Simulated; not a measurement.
# NaAu: one candidate structure, part 2 of 3

Aim: relax NaAu from this start, GeS type (Pnma, No. 62), and see where it ends.

DFT PBE, scalar-relativistic, plane waves, PAW.

### Step 3. Coarse relaxation

Input file input.yaml:

```yaml
crystal:
  lattice:
    - [10.4179155768, 0.0, 0.0]
    - [0.0, 3.6422789133, 0.0]
    - [0.0, 0.0, 4.2909039253]
  atoms:
    - { symbol: Na, position: [0.121, 0.25, 0.106] }
    - { symbol: Na, position: [0.879, 0.75, 0.894] }
    - { symbol: Na, position: [0.379, 0.75, 0.606] }
    - { symbol: Na, position: [0.621, 0.25, 0.394] }
    - { symbol: Au, position: [0.852, 0.25, 0.503] }
    - { symbol: Au, position: [0.148, 0.75, 0.497] }
    - { symbol: Au, position: [0.648, 0.75, 0.003] }
    - { symbol: Au, position: [0.352, 0.25, 0.997] }
basis:
  ecutwfc: 420
kpoints:
  mp_grid: { grid: [2, 6, 4] }
hamiltonian:
  xc: pbe
scf:
  occupations: { method: gaussian, width: 0.1 }
  lower_state_search: "off"
output:
  forces: true
  stress: true
  eigenvalues: true
relax:
  adjacent_minimum: "off"
  f_tol: 0.04
  max_steps: 70
  cell: { stress_tol: 0.4 }
```

Command:

```
> dft run input.yaml --threads 1 --pin off --max-ram 2560MiB --backend cpu --events-out ev --progress --plain --runs-dir out
```

Standard output:

```text
Warning: RAYON_NUM_THREADS=1 ignored (pool sized by the plan → 1); use --threads N
Engine: dft, aarch64-unknown-linux-gnu
Pseudopotentials: kind: paw
Pseudopotential: Na, paw, valence charge 9, recommended cutoff 420 eV (normal), Na.paw
Pseudopotential: Au, paw, valence charge 19, recommended cutoff 420 eV (normal), Au.paw
Functional definition: PBE
  parameter kappa = 0.804
  parameter beta = 0.06672455060314922
  exchange = pbe_x(kappa = kappa, mu = beta*pi^2/3)
  correlation = pbe_c(beta = beta)
Crystal: 8 atoms, lattice volume = 162.818 Å³
Basis set: ecut = 420 eV, 3185 PW (Γ), exchange–correlation on 144×50×60 points (8 copies of the dense FFT grid, shifted against one another)
Bands: 68, of which v1, the nominal top of the filled ones, is band 56 counted from 1 (55 counted from 0)
Symmetry: 8 space group operations
Space group: Pnma (ITA 62), of the structure as read, at distance tolerance 5.5e-5 Å
k-points: 24 of 48
Non-local potential: Na, projectors of the file, l = 0: 3, l = 1: 2, l = 2: 1
Non-local potential: Au, projectors of the file, l = 0: 3, l = 1: 2, l = 2: 2, l = 3: 1
PAW form: soft (Blöchl's): semilocal exchange-correlation on the pseudo side does not see the compensation charge
PAW one-centre angular grid: Na, 110 points (default); XC on 64 Gauss nodes
PAW one-centre angular grid: Au, 590 points (default); XC on 64 Gauss nodes
Initial density: superposition of atomic densities (neutral atoms: chi_scale 0, normalization atom), corrected by the library's trained network
Initial wavefunctions: pseudopotential atomic-orbital guess
Functional: x = pbe(κ = 0.804, μ = 0.2195149727645171), c = pbe(β = 0.06672455060314922)
SCF iter   1: F=—  HF=-58540.456382 eV  |F-HF|=—  |Δ(HF+E_count)|=         —  Δρ=3.36e-3  dr2=2.97e-2  ethr=1.77e-3  ⟨swp⟩=6.1  Hψ=5546  notcnv=0  defer=43
preconditioner: auto → LDOS  [metal: Δε(μ)=0.042 eV  Ē_g=14.992 eV  σ=0.100 eV  W_gap=0.22  n_scr=48 (ndim 8)  ℏωp=24.7 eV  f_vac=0.031  D(μ)=2.45/eV (n_scr^D=10)  β→1.0]
SCF iter   2: F=—  HF=-58540.461061 eV  |F-HF|=—  |Δ(HF+E_count)|=   4.68e-3  Δρ=3.35e-3  dr2=1.95e-2  ethr=2.65e-5  ⟨swp⟩=3.0  Hψ=3295  notcnv=0  defer=55
SCF iter   3: F=—  HF=-58540.456044 eV  |F-HF|=—  |Δ(HF+E_count)|=   5.02e-3  Δρ=8.39e-4  dr2=1.58e-3  ethr=1.74e-5  ⟨swp⟩=2.0  Hψ=2632  notcnv=0  defer=55
SCF iter   4: F=—  HF=-58540.455830 eV  |F-HF|=—  |Δ(HF+E_count)|=   2.14e-4  Δρ=1.99e-4  dr2=8.93e-5  ethr=1.41e-6  ⟨swp⟩=2.0  Hψ=2043  notcnv=0  defer=55
SCF iter   5: F=—  HF=-58540.456089 eV  |F-HF|=—  |Δ(HF+E_count)|=   2.59e-4  Δρ=5.75e-5  dr2=8.05e-6  ethr=7.97e-8  ⟨swp⟩=2.0  Hψ=2344  notcnv=0  defer=55
SCF iter   6: F=—  HF=-58540.456093 eV  |F-HF|=—  |Δ(HF+E_count)|=   3.17e-6  Δρ=1.47e-5  dr2=4.60e-7  ethr=7.19e-9  ⟨swp⟩=2.0  Hψ=2057  notcnv=0  defer=55
SCF iter   7: F=-58540.456093 eV  HF=-58540.456093 eV  |F-HF|=1.85e-8  |Δ(HF+E_count)|=   4.59e-7  Δρ=5.54e-6  dr2=4.88e-8  ethr=8.93e-11  ⟨swp⟩=10.0  Hψ=7769  notcnv=0
SCF 1 converged in 7 iterations: F = -58540.456093 eV  dr2 = 4.88e-8
relax step   1: F+E_penalty+E_count = -58540.45609305 eV  Δ(F+E_penalty+E_count) = +0.000e0 eV  max|allowed force component| = 1.752e0 eV/Å  Δτ_max = 0.0000 Å  P = +13.665 GPa  Ω = 162.818 Å³  (7 SCF iters, dr2 threshold 1.00e-7 eV, accepted)
Crystal: 8 atoms, lattice volume = 174.434 Å³
Basis set: ecut = 420 eV, 3433 PW (Γ), exchange–correlation on 144×50×60 points (8 copies of the dense FFT grid, shifted against one another)
Initial density: handed on by an earlier stage of this run
Initial wavefunctions: those handed on with the density
iter 1 solved again at ethr=2.50e-4 eV; its pass at ethr=3.10e-3 eV (dr2=2.80e-1 eV) is discarded
SCF iter   1: F=—  HF=-58542.840183 eV  |F-HF|=—  |Δ(HF+E_count)|=         —  Δρ=1.84e-2  dr2=2.83e-1  ethr=2.50e-4  ⟨swp⟩=1.8  Hψ=7156  notcnv=0
preconditioner: auto → LDOS  [metal: Δε(μ)=0.033 eV  Ē_g=14.607 eV  σ=0.100 eV  W_gap=0.18  n_scr=56 (ndim 8)  ℏωp=23.9 eV  f_vac=0.023  D(μ)=3.08/eV (n_scr^D=18)  β→1.0]
SCF iter   2: F=—  HF=-58542.763090 eV  |F-HF|=—  |Δ(HF+E_count)|=   7.71e-2  Δρ=6.24e-3  dr2=1.21e-1  ethr=2.50e-4  ⟨swp⟩=2.0  Hψ=2784  notcnv=0
SCF iter   3: F=—  HF=-58542.732829 eV  |F-HF|=—  |Δ(HF+E_count)|=   3.03e-2  Δρ=2.52e-3  dr2=1.90e-2  ethr=1.08e-4  ⟨swp⟩=2.0  Hψ=2496  notcnv=0
SCF iter   4: F=—  HF=-58542.728631 eV  |F-HF|=—  |Δ(HF+E_count)|=   4.20e-3  Δρ=4.70e-4  dr2=3.83e-4  ethr=1.70e-5  ⟨swp⟩=2.0  Hψ=2234  notcnv=0
SCF iter   5: F=—  HF=-58542.728605 eV  |F-HF|=—  |Δ(HF+E_count)|=   2.56e-5  Δρ=1.98e-4  dr2=9.51e-5  ethr=3.42e-7  ⟨swp⟩=2.9  Hψ=2837  notcnv=0  defer=2
SCF iter   6: F=—  HF=-58542.728590 eV  |F-HF|=—  |Δ(HF+E_count)|=   1.57e-5  Δρ=4.00e-5  dr2=2.25e-6  ethr=8.49e-8  ⟨swp⟩=2.0  Hψ=2176  notcnv=0  defer=2
SCF iter   7: F=-58542.728592 eV  HF=-58542.728592 eV  |F-HF|=2.70e-7  |Δ(HF+E_count)|=   2.33e-6  Δρ=1.53e-5  dr2=4.96e-7  ethr=7.14e-10  ⟨swp⟩=6.9  Hψ=6455  notcnv=0
SCF 2 converged in 7 iterations: F = -58542.728592 eV  dr2 = 4.96e-7
relax step   2: F+E_penalty+E_count = -58542.72859177 eV  Δ(F+E_penalty+E_count) = -2.272e0 eV  max|allowed force component| = 8.243e-1 eV/Å  Δτ_max = 0.1411 Å  P = +5.723 GPa  Ω = 174.434 Å³  energy of the carried Pulay correction = -2.087e-3 eV  (7 SCF iters, dr2 threshold 8.00e-7 eV, accepted)
Crystal: 8 atoms, lattice volume = 182.459 Å³
Basis set: ecut = 420 eV, 3567 PW (Γ), exchange–correlation on 144×50×60 points (8 copies of the dense FFT grid, shifted against one another)
iter 1 solved again at ethr=1.56e-3 eV; its pass at ethr=3.10e-3 eV (dr2=1.75e0 eV) is discarded
SCF iter   1: F=—  HF=-58544.240147 eV  |F-HF|=—  |Δ(HF+E_count)|=         —  Δρ=2.68e-2  dr2=1.79e0  ethr=1.56e-3  ⟨swp⟩=1.8  Hψ=7152  notcnv=0
preconditioner: auto → LDOS  [metal: Δε(μ)=0.075 eV  Ē_g=14.451 eV  σ=0.100 eV  W_gap=0.38  n_scr=56 (ndim 8)  ℏωp=23.3 eV  f_vac=0.018  D(μ)=1.89/eV (n_scr^D=4)  β→1.0]
SCF iter   2: F=—  HF=-58544.748509 eV  |F-HF|=—  |Δ(HF+E_count)|=   5.08e-1  Δρ=2.51e-2  dr2=3.84e0  ethr=1.56e-3  ⟨swp⟩=3.4  Hψ=3443  notcnv=0  defer=4
SCF iter   3: F=—  HF=-58543.828703 eV  |F-HF|=—  |Δ(HF+E_count)|=   9.20e-1  Δρ=5.70e-3  dr2=2.15e-1  ethr=1.56e-3  ⟨swp⟩=2.3  Hψ=2592  notcnv=0  defer=128
SCF iter   4: F=—  HF=-58543.779333 eV  |F-HF|=—  |Δ(HF+E_count)|=   4.94e-2  Δρ=6.59e-4  dr2=5.91e-4  ethr=1.92e-4  ⟨swp⟩=2.0  Hψ=2234  notcnv=0  defer=136
SCF iter   5: F=—  HF=-58543.779432 eV  |F-HF|=—  |Δ(HF+E_count)|=   9.91e-5  Δρ=2.79e-4  dr2=2.02e-4  ethr=5.28e-7  ⟨swp⟩=2.0  Hψ=2854  notcnv=0  defer=136
SCF iter   6: F=—  HF=-58543.779394 eV  |F-HF|=—  |Δ(HF+E_count)|=   3.78e-5  Δρ=6.55e-5  dr2=9.32e-6  ethr=1.80e-7  ⟨swp⟩=2.0  Hψ=2072  notcnv=0  defer=136
SCF iter   7: F=—  HF=-58543.779400 eV  |F-HF|=—  |Δ(HF+E_count)|=   5.23e-6  Δρ=3.47e-5  dr2=2.68e-6  ethr=8.32e-9  ⟨swp⟩=2.0  Hψ=2092  notcnv=0  defer=136
SCF iter   8: F=-58543.779399 eV  HF=-58543.779399 eV  |F-HF|=5.32e-8  |Δ(HF+E_count)|=   4.01e-7  Δρ=6.30e-6  dr2=4.81e-8  ethr=7.14e-10  ⟨swp⟩=10.2  Hψ=7115  notcnv=0
SCF 3 converged in 8 iterations: F = -58543.779399 eV  dr2 = 4.81e-8
relax step   3: F+E_penalty+E_count = -58543.77939919 eV  Δ(F+E_penalty+E_count) = -1.051e0 eV  max|allowed force component| = 6.236e-1 eV/Å  Δτ_max = 0.1946 Å  P = +2.680 GPa  Ω = 182.459 Å³  energy of the carried Pulay correction = -3.447e-3 eV  (8 SCF iters, dr2 threshold 8.00e-7 eV, accepted)
[... from here on, the SCF cycles and remarks between the steps are left out ...]
relax step   4: F+E_penalty+E_count = -58544.43808456 eV  Δ(F+E_penalty+E_count) = -6.587e-1 eV  max|allowed force component| = 5.052e-1 eV/Å  Δτ_max = 0.1954 Å  P = +1.266 GPa  Ω = 187.951 Å³  energy of the carried Pulay correction = -4.342e-3 eV  (7 SCF iters, dr2 threshold 8.00e-7 eV, accepted)
relax step   5: F+E_penalty+E_count = -58544.77801759 eV  Δ(F+E_penalty+E_count) = -3.399e-1 eV  max|allowed force component| = 2.027e-1 eV/Å  Δτ_max = 0.1953 Å  P = +1.562 GPa  Ω = 191.599 Å³  energy of the carried Pulay correction = -4.921e-3 eV  (7 SCF iters, dr2 threshold 8.00e-7 eV, accepted)
relax step   6: F+E_penalty+E_count = -58544.89057144 eV  Δ(F+E_penalty+E_count) = -1.126e-1 eV  max|allowed force component| = 9.659e-2 eV/Å  Δτ_max = 0.0653 Å  P = +0.227 GPa  Ω = 196.623 Å³  energy of the carried Pulay correction = -5.700e-3 eV  (7 SCF iters, dr2 threshold 8.00e-7 eV, accepted)
relax step   7: F+E_penalty+E_count = -58544.90974898 eV  Δ(F+E_penalty+E_count) = -1.918e-2 eV  max|allowed force component| = 8.396e-2 eV/Å  Δτ_max = 0.0463 Å  P = -0.456 GPa  Ω = 198.388 Å³  energy of the carried Pulay correction = -5.969e-3 eV  (7 SCF iters, dr2 threshold 6.14e-7 eV, accepted)
relax step   8: F+E_penalty+E_count = -58544.93320802 eV  Δ(F+E_penalty+E_count) = -2.346e-2 eV  max|allowed force component| = 4.401e-2 eV/Å  Δτ_max = 0.1085 Å  P = +0.102 GPa  Ω = 196.153 Å³  energy of the carried Pulay correction = -5.628e-3 eV  (7 SCF iters, dr2 threshold 8.00e-7 eV, accepted)
relax step   9: F+E_penalty+E_count = -58544.94285754 eV  Δ(F+E_penalty+E_count) = -9.650e-3 eV  max|allowed force component| = 1.515e-2 eV/Å  Δτ_max = 0.0367 Å  P = +0.004 GPa  Ω = 195.894 Å³  energy of the carried Pulay correction = -5.589e-3 eV  (7 SCF iters, dr2 threshold 4.78e-7 eV, accepted)
relax step  10: F+E_penalty+E_count = -58545.00066337 eV  Δ(F+E_penalty+E_count) = -5.781e-2 eV  max|allowed force component| = 1.938e-2 eV/Å  Δτ_max = 0.0000 Å  P = +0.584 GPa  Ω = 195.894 Å³  stress off target by 1.45e0 GPa  SCF on the basis re-selected at this cell (its energy is not comparable with the rows above)  (8 SCF iters)
relax step  11: F+E_penalty+E_count = -58545.03294265 eV  Δ(F+E_penalty+E_count) = -3.228e-2 eV  max|allowed force component| = 1.283e-2 eV/Å  Δτ_max = 0.0182 Å  P = +0.251 GPa  Ω = 197.356 Å³  energy of the carried Pulay correction = -2.159e-4 eV  (6 SCF iters, dr2 threshold 8.00e-7 eV, accepted)
relax step  12: F+E_penalty+E_count = -58545.04920201 eV  Δ(F+E_penalty+E_count) = -1.626e-2 eV  max|allowed force component| = 3.661e-2 eV/Å  Δτ_max = 0.0315 Å  P = +0.025 GPa  Ω = 198.657 Å³  energy of the carried Pulay correction = -4.178e-4 eV  (6 SCF iters, dr2 threshold 8.00e-7 eV, accepted)
Basis set: ecut = 420 eV, 3893 PW (Γ), exchange–correlation on 144×64×60 points (8 copies of the dense FFT grid, shifted against one another)
iter 1 solved again at ethr=1.48e-7 eV; its pass at ethr=3.10e-3 eV (dr2=1.66e-4 eV) is discarded
SCF iter   1: F=—  HF=-58545.039419 eV  |F-HF|=—  |Δ(HF+E_count)|=         —  Δρ=5.14e-4  dr2=1.70e-5  ethr=1.48e-7  ⟨swp⟩=3.1  Hψ=9569  notcnv=0
preconditioner: auto → LDOS  [insulator: Δε(μ)=0.151 eV  Ē_g=7.624 eV  σ=0.100 eV  W_gap=0.66  n_scr=56 (ndim 8)  ℏωp=18.3 eV  f_vac=0.076  D(μ)=1.29/eV (n_scr^D=2)  ε∞_Penn≈6.7  β→1.0]
SCF iter   2: F=—  HF=-58545.049496 eV  |F-HF|=—  |Δ(HF+E_count)|=   1.01e-2  Δρ=5.48e-5  dr2=1.13e-5  ethr=1.52e-8  ⟨swp⟩=2.2  Hψ=2606  notcnv=0
SCF iter   3: F=—  HF=-58545.049484 eV  |F-HF|=—  |Δ(HF+E_count)|=   1.26e-5  Δρ=4.08e-5  dr2=2.69e-6  ethr=1.01e-8  ⟨swp⟩=2.0  Hψ=2210  notcnv=0
SCF iter   4: F=—  HF=-58545.049487 eV  |F-HF|=—  |Δ(HF+E_count)|=   3.51e-6  Δρ=7.57e-6  dr2=6.28e-8  ethr=2.40e-9  ⟨swp⟩=2.0  Hψ=2200  notcnv=0
SCF iter   5: F=—  HF=-58545.049489 eV  |F-HF|=—  |Δ(HF+E_count)|=   1.17e-6  Δρ=3.20e-6  dr2=1.98e-8  ethr=5.61e-11  ⟨swp⟩=2.2  Hψ=2525  notcnv=0
SCF iter   6: F=-58545.049489 eV  HF=-58545.049489 eV  |F-HF|=3.57e-10  |Δ(HF+E_count)|=   6.81e-8  Δρ=6.60e-7  dr2=1.16e-9  ethr=4.57e-12  ⟨swp⟩=2.9  Hψ=5862  notcnv=0
SCF 13 converged in 6 iterations: F = -58545.049489 eV  dr2 = 1.16e-9
relax step  13: F+E_penalty+E_count = -58545.04948866 eV  Δ(F+E_penalty+E_count) = -2.866e-4 eV  max|allowed force component| = 3.649e-2 eV/Å  Δτ_max = 0.0000 Å  P = +0.025 GPa  Ω = 198.657 Å³  stress off target by 1.02e-1 GPa  SCF on the basis re-selected at this cell (its energy is not comparable with the rows above)  (6 SCF iters)
basis re-selected at this cell: Δ(F+E_penalty+E_count) = -2.866e-4 eV, ΔP = -0.001 GPa vs the last step (what re-selecting the basis moved, of the pressure what is left beyond the Pulay correction that the steps carried, after the strain that the cell walked since its last selection, with what the two solves' SCF thresholds leave and, on support functions, any second-order correction that the steps lacked; it is no measure of the basis error at this ecutwfc). The dense FFT grid was sized anew with the basis: this SCF ran on 72×32×30 points, the steps before it on 75×30×30, so part of this shift can come from that change (see relax.cell in the input reference). This SCF's stress stands 1.02e-1 GPa from its target on what of the cell is left free (relax.cell.stress_tol is 4.00e-1 GPa) and its largest allowed force component is 3.65e-2 eV/Å (relax.f_tol is 4.00e-2 eV/Å): within both
SCF converged after 6 iterations
Free energy (F): -58545.049489 eV
Harris-Foulkes:  -58545.049489 eV  (|F-HF|=3.57e-10)
Internal energy: -58545.042989 eV  (E = F + TS)
E sigma→0 (E₀):  -58545.046239 eV
Entropy (-TS):   -0.006500 eV (-0.813 meV/atom)
Fermi energy:    7.568641 eV
--- Per-component energies (eV) ---
  E_band       = -2465.754612
  E_kinetic    = 2910.204073
  E_local      = -16323.997491  (includes V_loc(G=0)·N_el)
  E_nonlocal   = 753.309836
  E_hartree    = 6553.235722
  E_xc         = -1068.208289
  E_vxc        = -1300.709412  (∫ρ·V_xc dr)
  E_paw        = -39880.757187  (= ΣΔE_a)
  E_vpaw       = -1611.037487  (= ΣTr[D̂ρ^β])
  E_aug_tail   = 0.005591  (compensation charges beyond the density's cutoff)
  E_ewald      = -11488.835242
  E_smearing   = -0.006500  (= −TS)
  E_closure    = 0.000000  (closes the sum)
  Σ components = -58545.049489   (vs F -58545.049489, Δ=0.00e0)
--- Forces (eV/Å), atoms counted from 1 ---
  atom   1  Na     0.01510272     0.00000000    -0.00002298
  atom   2  Na    -0.01510272    -0.00000000     0.00002298
  atom   3  Na    -0.01510272     0.00000000    -0.00002298
  atom   4  Na     0.01510272    -0.00000000     0.00002298
  atom   5  Au     0.03648652    -0.00000000     0.00311726
  atom   6  Au    -0.03648652     0.00000000    -0.00311726
  atom   7  Au    -0.03648652    -0.00000000     0.00311726
  atom   8  Au     0.03648652     0.00000000    -0.00311726
  max |Σ_I F_I| component: 4.34e-19 eV/Å
--- Stress (GPa, compression-positive) ---
        0.084825      -0.000000       0.000000
       -0.000000      -0.102062      -0.000000
        0.000000      -0.000000       0.091953
  P = ⅓ Tr σ = 0.0249 GPa (0.249 kbar)
--- Band table (eV; the first three rows and the last of 24) ---
  k-point 0: bands = ["-97.0183", "-97.0183", "-97.0120", "-97.0120", "-48.5392", "-48.5392", "-48.4942", "-48.4942", "-48.4493", "-48.4492", "-48.4395", "-48.4395", "-48.4368", "-48.4368", "-48.4254", "-48.4254", "-44.1693", "-44.1686", "-44.1684", "-44.1679", "-16.1039", "-16.0979", "-16.0961", "-16.0941", "-16.0928", "-16.0918", "-16.0905", "-16.0891", "-16.0855", "-16.0840", "-16.0840", "-16.0839", "1.8763", "2.3967", "3.3549", "3.4033", "3.4088", "3.4888", "3.6993", "3.7301", "3.9521", "3.9707", "4.2644", "4.3165", "4.3827", "4.4599", "4.6480", "4.7309", "4.9232", "5.0522", "5.0749", "5.0999", "5.1775", "5.1826", "5.2777", "7.8451", "9.2464", "10.2489", "11.1932", "12.0547", "12.8686", "12.8941", "13.0217", "13.5158", "13.7410", "14.7589", "15.0727", "15.8665"]
  k-point 1: bands = ["-97.0183", "-97.0183", "-97.0120", "-97.0120", "-48.5392", "-48.5392", "-48.4942", "-48.4942", "-48.4493", "-48.4492", "-48.4400", "-48.4400", "-48.4368", "-48.4368", "-48.4258", "-48.4258", "-44.1690", "-44.1684", "-44.1683", "-44.1679", "-16.1032", "-16.1008", "-16.0966", "-16.0951", "-16.0946", "-16.0916", "-16.0913", "-16.0903", "-16.0903", "-16.0868", "-16.0850", "-16.0838", "2.2581", "2.6376", "3.3794", "3.4137", "3.4496", "3.5124", "3.8366", "3.8424", "3.9912", "4.0015", "4.2396", "4.2778", "4.4332", "4.4986", "4.8057", "4.8209", "4.9773", "4.9999", "5.0033", "5.1588", "5.1837", "5.2650", "5.7919", "8.0078", "9.1642", "9.3476", "10.4387", "10.8536", "11.6941", "11.8039", "13.3220", "13.4482", "14.1372", "14.1832", "14.2470", "14.7845"]
  k-point 2: bands = ["-97.0183", "-97.0183", "-97.0120", "-97.0120", "-48.5391", "-48.5391", "-48.4941", "-48.4941", "-48.4492", "-48.4492", "-48.4405", "-48.4405", "-48.4368", "-48.4368", "-48.4263", "-48.4263", "-44.1685", "-44.1685", "-44.1681", "-44.1681", "-16.1044", "-16.1044", "-16.0983", "-16.0983", "-16.0934", "-16.0934", "-16.0929", "-16.0929", "-16.0880", "-16.0880", "-16.0857", "-16.0857", "2.7288", "2.7288", "3.4155", "3.4155", "3.5167", "3.5167", "3.7212", "3.7212", "4.0161", "4.0161", "4.3764", "4.3764", "4.9533", "4.9533", "4.9701", "4.9701", "5.1148", "5.1148", "5.1847", "5.1847", "5.2222", "5.2222", "7.1456", "7.1456", "7.3086", "7.3086", "11.1944", "11.1944", "11.7092", "11.7092", "11.9424", "11.9424", "14.7494", "14.7494", "15.7081", "15.7081"]
  k-point 23: bands = ["-97.0152", "-97.0152", "-97.0152", "-97.0152", "-48.5221", "-48.5221", "-48.5221", "-48.5221", "-48.4376", "-48.4376", "-48.4376", "-48.4376", "-48.4334", "-48.4334", "-48.4334", "-48.4334", "-44.1683", "-44.1683", "-44.1683", "-44.1683", "-16.1010", "-16.1010", "-16.1010", "-16.1010", "-16.0943", "-16.0943", "-16.0943", "-16.0943", "-16.0867", "-16.0867", "-16.0867", "-16.0867", "3.2858", "3.2858", "3.2858", "3.2858", "3.6061", "3.6061", "3.6061", "3.6061", "4.3361", "4.3361", "4.3361", "4.3361", "4.8071", "4.8071", "4.8071", "4.8071", "5.1615", "5.1615", "5.1615", "5.1615", "6.3609", "6.3609", "6.3609", "6.3609", "8.9817", "8.9817", "8.9817", "8.9817", "10.1822", "10.1822", "10.1822", "10.1822", "13.2187", "13.2187", "13.2187", "13.2187"]
--- Relaxed structure (11 steps of the walk, 11 accepted, 2 SCFs on fresh bases) ---
  F+E_penalty+E_count = -58545.04948866 eV   max|allowed force component| = 3.649e-2 eV/Å   (the final SCF, on the basis selected at the relaxed cell)
  cell:  # Å, volume = 198.6569 Å³
    - [10.684600602108572, 3.241888568993196e-33, -3.0130099633082315e-32]
    - [-4.452495839445471e-33, 4.571027663661504, -1.791999603948065e-32]
    - [-1.2183012687415962e-32, -2.1111228211103942e-32, 4.067537743754497]
  atoms:
    - { symbol: Na, position: [0.141814737855103, 0.24999999999999997, 0.00013517949665930383] }
    - { symbol: Na, position: [0.8581852621448971, 0.7499999999999999, 0.9998648205033406] }
    - { symbol: Na, position: [0.3581852621448971, 0.7499999999999999, 0.5001351794966592] }
    - { symbol: Na, position: [0.641814737855103, 0.24999999999999997, 0.49986482050334075] }
    - { symbol: Au, position: [0.9239283371288849, 0.24999999999999997, 0.49932164518220273] }
    - { symbol: Au, position: [0.07607166287111505, 0.7499999999999999, 0.5006783548177973] }
    - { symbol: Au, position: [0.5760716628711152, 0.7499999999999999, -0.0006783548177973599] }
    - { symbol: Au, position: [0.42392833712888484, 0.24999999999999997, 1.0006783548177973] }
```

It took 3.6 min on 1 thread of Arm Neoverse V2, shared host; peak memory 0.55 GiB.

Step by step:

```
step  E - E(step 1) (eV/cell)  largest force component (eV/Å)  pressure (GPa)  volume (Å³)
   1                   0.0000                          1.7520           13.66       162.82
   2                  -2.2725                          0.8243            5.72       174.43
   3                  -3.3233                          0.6236            2.68       182.46
   4                  -3.9820                          0.5052            1.27       187.95
   5                  -4.3219                          0.2027            1.56       191.60
   6                  -4.4345                          0.0966            0.23       196.62
   7                  -4.4537                          0.0840           -0.46       198.39
   8                  -4.4771                          0.0440            0.10       196.15
   9                  -4.4868                          0.0152            0.00       195.89
  10                  -4.5446                          0.0194            0.58       195.89
  11                  -4.5768                          0.0128            0.25       197.36
  12                  -4.5931                          0.0366            0.03       198.66
  13                  -4.5934                          0.0365            0.02       198.66
```

Step 1 is the start. Steps 10, 13 each repeat the geometry before them on a plane-wave basis chosen anew, so the energy can jump there without any move.

|  | before | after | change |
| --- | --- | --- | --- |
| a (Å) | 10.418 | 10.685 | +2.6 % |
| b (Å) | 3.642 | 4.571 | +25.5 % |
| c (Å) | 4.291 | 4.068 | -5.2 % |
| volume (Å³/atom) | 20.35 | 24.83 | +22.0 % |
| shortest distance (Å) | 2.452 | 2.805 | +14.4 % |
| space group (0.01 Å) | Pnma | Cmcm | changed |

Forces and stress were held to the start's 8 operations: a distortion of lower symmetry was not tested.

[end of part 2 of 3]
